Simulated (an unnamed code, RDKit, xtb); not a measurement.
# C6H9NS: which of the isomers drawn lies lowest?, part 2 of 2

Which of a sample of isomers of C6H9NS is the most stable in the gas at 298.15 K, and what are its properties? The sample is small against all isomers, and the most stable one of this formula need not be in it.

xtb, the unnamed code and PySCF; isolated molecules. Earlier steps stand in the parts before.

### 9 Energies at the top level

Single points at CCSD(T)/def2-SVP + MP2/def2-TZVPP - MP2/def2-SVP on the refined geometries decide the order.

c768c, CCSD(T)/def2-SVP:

input.yaml reads:

```yaml
crystal:
  periodic: [false, false, false]
  atoms:
    - {symbol: C, position_ang: [-3.017775, -1.852561, 0.469040]}
    - {symbol: C, position_ang: [-2.173282, -0.979945, 0.315918]}
    - {symbol: C, position_ang: [-1.125646, 0.046153, 0.190733]}
    - {symbol: C, position_ang: [-0.190526, -0.265615, -1.013429]}
    - {symbol: C, position_ang: [0.753753, 0.887828, -1.290227]}
    - {symbol: C, position_ang: [2.107404, 0.797943, -0.657510]}
    - {symbol: N, position_ang: [-0.339695, 0.232670, 1.419466]}
    - {symbol: S, position_ang: [0.246498, 2.193819, -2.150890]}
    - {symbol: H, position_ang: [-3.772243, -2.615718, 0.599236]}
    - {symbol: H, position_ang: [-1.610653, 1.019024, -0.049352]}
    - {symbol: H, position_ang: [-0.056769, -0.691382, 1.775417]}
    - {symbol: H, position_ang: [-0.939785, 0.635341, 2.150272]}
    - {symbol: H, position_ang: [-0.829087, -0.441611, -1.899700]}
    - {symbol: H, position_ang: [0.367231, -1.200776, -0.790760]}
    - {symbol: H, position_ang: [2.615344, -0.150584, -0.937953]}
    - {symbol: H, position_ang: [2.744873, 1.662344, -0.914441]}
    - {symbol: H, position_ang: [1.940875, 0.753997, 0.443403]}
basis:
  gaussian: {orbitals: def2-SVP}
correlation: {method: ccsd_t, frozen_orbitals: {S: 5, H: 0, C: 1, "N": 1}}
```

Launch:

```console
$ dft run input.yaml --threads 2 --pin off --max-ram 5220MiB --events-out events.jsonl --progress --plain --runs-dir runs
```

Output, cut to the lines that bear on the results:

```text
Warning: RAYON_NUM_THREADS=2 ignored (pool sized by the plan → 2); use --threads N
Functional definition: HF
  name "HF"
[...]
1651 factors; integrals over basis functions are off by at most 1.3e-3 eV
[...]
mean field -18612.43851042 eV, -683.9944992941 hartree, gradient 1.8e-6 eV, S^2 0.000000; 0 other end points of the search recorded, 0 dependent functions left out; unrestricted orbitals would lower it
12 core orbitals not correlated: weight in the atoms' cores, before any rotation towards them, 1.000 or more for the frozen orbitals, at most 0.000 for the correlated occupied ones
reference -18612.43851042 eV, -683.9944992941 hartree; 22, 22 occupied and 127, 127 virtual orbitals, 1651 factors
second order -30.19328180 eV of doubles, -0.00000000 eV of singles
cycle   1  -30.94987100 eV  change   -7.6e-1 eV  update   1.4e-1
[...]
cycle  10  -32.09370913 eV  change    3.2e-5 eV  update   3.3e-5
perturbative correction -1.25338149 eV, -0.0460609201 hartree
Total energy: -18645.78560104 eV, -685.2199822709 hartree
```

Run time: 30 s. Hardware: 2 threads of Intel Xeon 6975P-C (Granite Rapids), shared host; peak memory 1.8 GiB.

### 10 c768c at MP2/def2-TZVPP

input.yaml reads:

```yaml
crystal:
  periodic: [false, false, false]
  atoms:
    - symbol: C
      position_ang: [-3.017775, -1.852561, 0.469040]
    - symbol: C
      position_ang: [-2.173282, -0.979945, 0.315918]
    - symbol: C
      position_ang: [-1.125646, 0.046153, 0.190733]
    - symbol: C
      position_ang: [-0.190526, -0.265615, -1.013429]
    - symbol: C
      position_ang: [0.753753, 0.887828, -1.290227]
    - symbol: C
      position_ang: [2.107404, 0.797943, -0.657510]
    - symbol: N
      position_ang: [-0.339695, 0.232670, 1.419466]
    - symbol: S
      position_ang: [0.246498, 2.193819, -2.150890]
    - symbol: H
      position_ang: [-3.772243, -2.615718, 0.599236]
    - symbol: H
      position_ang: [-1.610653, 1.019024, -0.049352]
    - symbol: H
      position_ang: [-0.056769, -0.691382, 1.775417]
    - symbol: H
      position_ang: [-0.939785, 0.635341, 2.150272]
    - symbol: H
      position_ang: [-0.829087, -0.441611, -1.899700]
    - symbol: H
      position_ang: [0.367231, -1.200776, -0.790760]
    - symbol: H
      position_ang: [2.615344, -0.150584, -0.937953]
    - symbol: H
      position_ang: [2.744873, 1.662344, -0.914441]
    - symbol: H
      position_ang: [1.940875, 0.753997, 0.443403]
basis:
  gaussian:
    orbitals: def2-TZVPP
correlation:
  method: mp2
  frozen_orbitals: {S: 5, H: 0, C: 1, "N": 1}
```

Launch:

```console
$ dft run input.yaml --threads 2 --pin off --max-ram 5220MiB --events-out events.jsonl --progress --plain --runs-dir runs
```

Output:

```text
Warning: RAYON_NUM_THREADS=2 ignored (pool sized by the plan → 2); use --threads N
Functional definition: HF
  name "HF"
  exchange = exact_x
  correlation = 0
2279 factors; integrals over basis functions are off by at most 1.0e-3 eV
mean field evaluation 1: about -18619.0793 eV, gradient 4.3e1 eV
mean field evaluation 2: about -18619.5617 eV, gradient 4.3e1 eV
mean field evaluation 4: about -18624.7516 eV, gradient 5.4e0 eV
mean field evaluation 8: about -18624.8507 eV, gradient 4.6e-1 eV
mean field evaluation 16: about -18624.8520 eV, gradient 1.8e-6 eV
mean field -18624.85197585 eV, -684.4506857343 hartree, gradient 1.8e-6 eV, S^2 0.000000; 0 other end points of the search recorded, 0 dependent functions left out; unrestricted orbitals would lower it
12 core orbitals not correlated: weight in the atoms' cores, before any rotation towards them, 1.000 or more for the frozen orbitals, at most 0.000 for the correlated occupied ones
reference -18624.85197585 eV, -684.4506857343 hartree; 22, 22 occupied and 351, 351 virtual orbitals, 2279 factors
second order -37.09104212 eV of doubles, -0.00000000 eV of singles
Total energy: -18661.94301797 eV, -685.8137563911 hartree
```

Wall time 18 s (2 threads of Intel Xeon 6975P-C (Granite Rapids), shared host); peak memory 1.6 GiB.

### 11 c491c at CCSD(T)/def2-SVP

input.yaml reads:

```yaml
crystal:
  periodic: [false, false, false]
  atoms:
    - {symbol: C, position_ang: [-1.481352, -2.323246, -0.771082]}
    - {symbol: C, position_ang: [-0.930068, -1.334936, -1.242128]}
    - {symbol: C, position_ang: [-0.290198, -0.151914, -1.863140]}
    - {symbol: C, position_ang: [-0.382381, 1.077742, -0.977618]}
    - {symbol: C, position_ang: [0.232442, 1.250307, 0.215444]}
    - {symbol: C, position_ang: [0.176800, 2.538133, 0.991586]}
    - {symbol: "N", position_ang: [-0.814970, 0.160367, -3.199643]}
    - {symbol: S, position_ang: [1.214781, -0.005082, 1.016156]}
    - {symbol: H, position_ang: [-1.974018, -3.189370, -0.351709]}
    - {symbol: H, position_ang: [0.794472, -0.397161, -1.974438]}
    - {symbol: H, position_ang: [-0.689263, -0.658556, -3.808652]}
    - {symbol: H, position_ang: [-1.834707, 0.285820, -3.125423]}
    - {symbol: H, position_ang: [-0.978569, 1.909796, -1.387472]}
    - {symbol: H, position_ang: [-0.364694, 3.317812, 0.421792]}
    - {symbol: H, position_ang: [1.198546, 2.917431, 1.207483]}
    - {symbol: H, position_ang: [-0.324972, 2.393899, 1.971216]}
    - {symbol: H, position_ang: [0.591175, -1.084313, 0.453945]}
basis:
  gaussian: {orbitals: def2-SVP}
correlation: {method: ccsd_t, frozen_orbitals: {S: 5, H: 0, C: 1, "N": 1}}
```

Launch:

```console
$ dft run input.yaml --threads 2 --pin off --max-ram 5220MiB --events-out events.jsonl --progress --plain --runs-dir runs
```

Output, cut to the lines that bear on the results:

```text
Warning: RAYON_NUM_THREADS=2 ignored (pool sized by the plan → 2); use --threads N
Functional definition: HF
  name "HF"
[...]
1650 factors; integrals over basis functions are off by at most 1.2e-3 eV
[...]
mean field -18612.14836287 eV, -683.9838365681 hartree, gradient 2.2e-6 eV, S^2 0.000000; 0 other end points of the search recorded, 0 dependent functions left out; unrestricted orbitals would lower it
12 core orbitals not correlated: weight in the atoms' cores, before any rotation towards them, 1.000 or more for the frozen orbitals, at most 0.000 for the correlated occupied ones
reference -18612.14836287 eV, -683.9838365681 hartree; 22, 22 occupied and 127, 127 virtual orbitals, 1650 factors
second order -30.18973528 eV of doubles, -0.00000000 eV of singles
cycle   1  -31.01204440 eV  change   -8.2e-1 eV  update   1.3e-1
[...]
cycle   9  -32.11018158 eV  change   -1.0e-7 eV  update   3.3e-5
perturbative correction -1.23881971 eV, -0.0455257848 hartree
Total energy: -18645.49736416 eV, -685.2093897607 hartree
```

Wall time 27 s (2 threads of Intel Xeon 6975P-C (Granite Rapids), shared host); peak memory 1.8 GiB.

For c768c, c491c, c030d, c618b the log finds that unrestricted Hartree-Fock orbitals lie lower, a sign to watch the closed-shell reference there.

### 12 Putting it together

Energies in kcal/mol from c768c; G adds the thermal terms to the CCSD(T)/def2-SVP + MP2/def2-TZVPP - MP2/def2-SVP energy. The columns left of the relaxed level are at the tight-binding geometries.

```
label                 SMILES     spin  GFN2-xTB  HF/STO-3G  r2SCAN-D4/def2-SVP  PBE-D3(BJ)/def2-SVP  HF/def2-SVP  MP2/def2-SVP  CCSD(T)/def2-SVP + MP2/def2-TZVPP - MP2/def2-SVP    G  share at equilibrium     T1
c768c    C#C[C@@H](N)CC(C)=S  singlet       0.0        0.0                 0.0                  0.0          0.0           0.0                                               0.0  0.0                80.8 %  0.015
c491c  C#C[C@@H](N)/C=C(/C)S  singlet       6.0        0.4                 4.8                  4.8          6.7           6.8                                               3.9  1.1                12.0 %  0.011
c030d    C#C[C@@H](N)CC(=C)S  singlet       8.0        2.2                 5.5                  5.4          6.8           7.2                                               3.7  1.6                 5.7 %  0.011
c618b  C#C[C@@H](N)/C=C(\C)S  singlet       6.8       -0.4                 7.1                  7.2          7.0           9.0                                               5.7  2.3                 1.6 %  0.011
```

Lowest found: c768c, `C#C[C@@H](N)CC(C)=S`, a singlet. Bond lengths: C1–C2 1.224 Å, C2–C3 1.472 Å, C3–C4 1.556 Å, C4–C5 1.516 Å, C5–C6 1.497 Å, C3–N7 1.470 Å, C5–S8 1.644 Å, C1–H9 1.081 Å, C3–H10 1.113 Å, N7–H11 1.030 Å, N7–H12 1.028 Å, C4–H13 1.106 Å, C4–H14 1.111 Å, C6–H15 1.112 Å, C6–H16 1.104 Å, C6–H17 1.114 Å. Some angles: C1–C2–C3 177.2°, C2–C3–C4 110.7°, C2–C3–N7 113.4°, C4–C3–N7 110.5°, C3–C4–C5 111.3°, C4–C5–C6 116.1°, C4–C5–S8 120.5°, C6–C5–S8 123.2°, C2–C1–H9 179.3°, C2–C3–H10 108.5°.

```xyz
17

C    -3.0178   -1.8526    0.4690
C    -2.1733   -0.9799    0.3159
C    -1.1256    0.0462    0.1907
C    -0.1905   -0.2656   -1.0134
C     0.7538    0.8878   -1.2902
C     2.1074    0.7979   -0.6575
N    -0.3397    0.2327    1.4195
S     0.2465    2.1938   -2.1509
H    -3.7722   -2.6157    0.5992
H    -1.6107    1.0190   -0.0494
H    -0.0568   -0.6914    1.7754
H    -0.9398    0.6353    2.1503
H    -0.8291   -0.4416   -1.8997
H     0.3672   -1.2008   -0.7908
H     2.6153   -0.1506   -0.9380
H     2.7449    1.6623   -0.9144
H     1.9409    0.7540    0.4434
```

### 13 Outcome

This closing draws on all 2 parts.

```
                                 quantity                                                                                                                   value
                   lowest structure found                                                                                            C#C[C@@H](N)CC(C)=S, singlet
                            next finalist                                                                C#C[C@@H](N)/C=C(/C)S, singlet, 1.1 kcal/mol higher in G
share at equilibrium, among the finalists                                                                                                                  80.8 %
                                   funnel  15 starts, 15 minima at GFN2-xTB from these starts (17 with those found later), 10 screening runs, 4 relaxed, 4 ranked
```

The lowest structure found is `C#C[C@@H](N)CC(C)=S`. Its margin of 1.1 kcal/mol is inside the likely error of CCSD(T)/def2-SVP + MP2/def2-TZVPP - MP2/def2-SVP with harmonic terms (about 1.5 kcal/mol), so the order of the first two is not settled. With 7 minima in the window unscreened, the next finalist need not be the second lowest, and margin and share hold for the finalists alone. GFN2-xTB, r2SCAN-D4/def2-SVP, PBE-D3(BJ)/def2-SVP, HF/def2-SVP and MP2/def2-SVP already put its bonding pattern lowest among the structures in one piece; HF/STO-3G favours the singlet C#C[C@@H](N)/C=C(/C)S (c491b, not a finalist). 7 minima inside the window were never screened. Lowest found is not proven lowest: the search is finite, and each finalist counts with one conformer. Only 4 drawn patterns were tried, so whole families of isomers are missing, and the result ranks only the part of this sample that was screened.
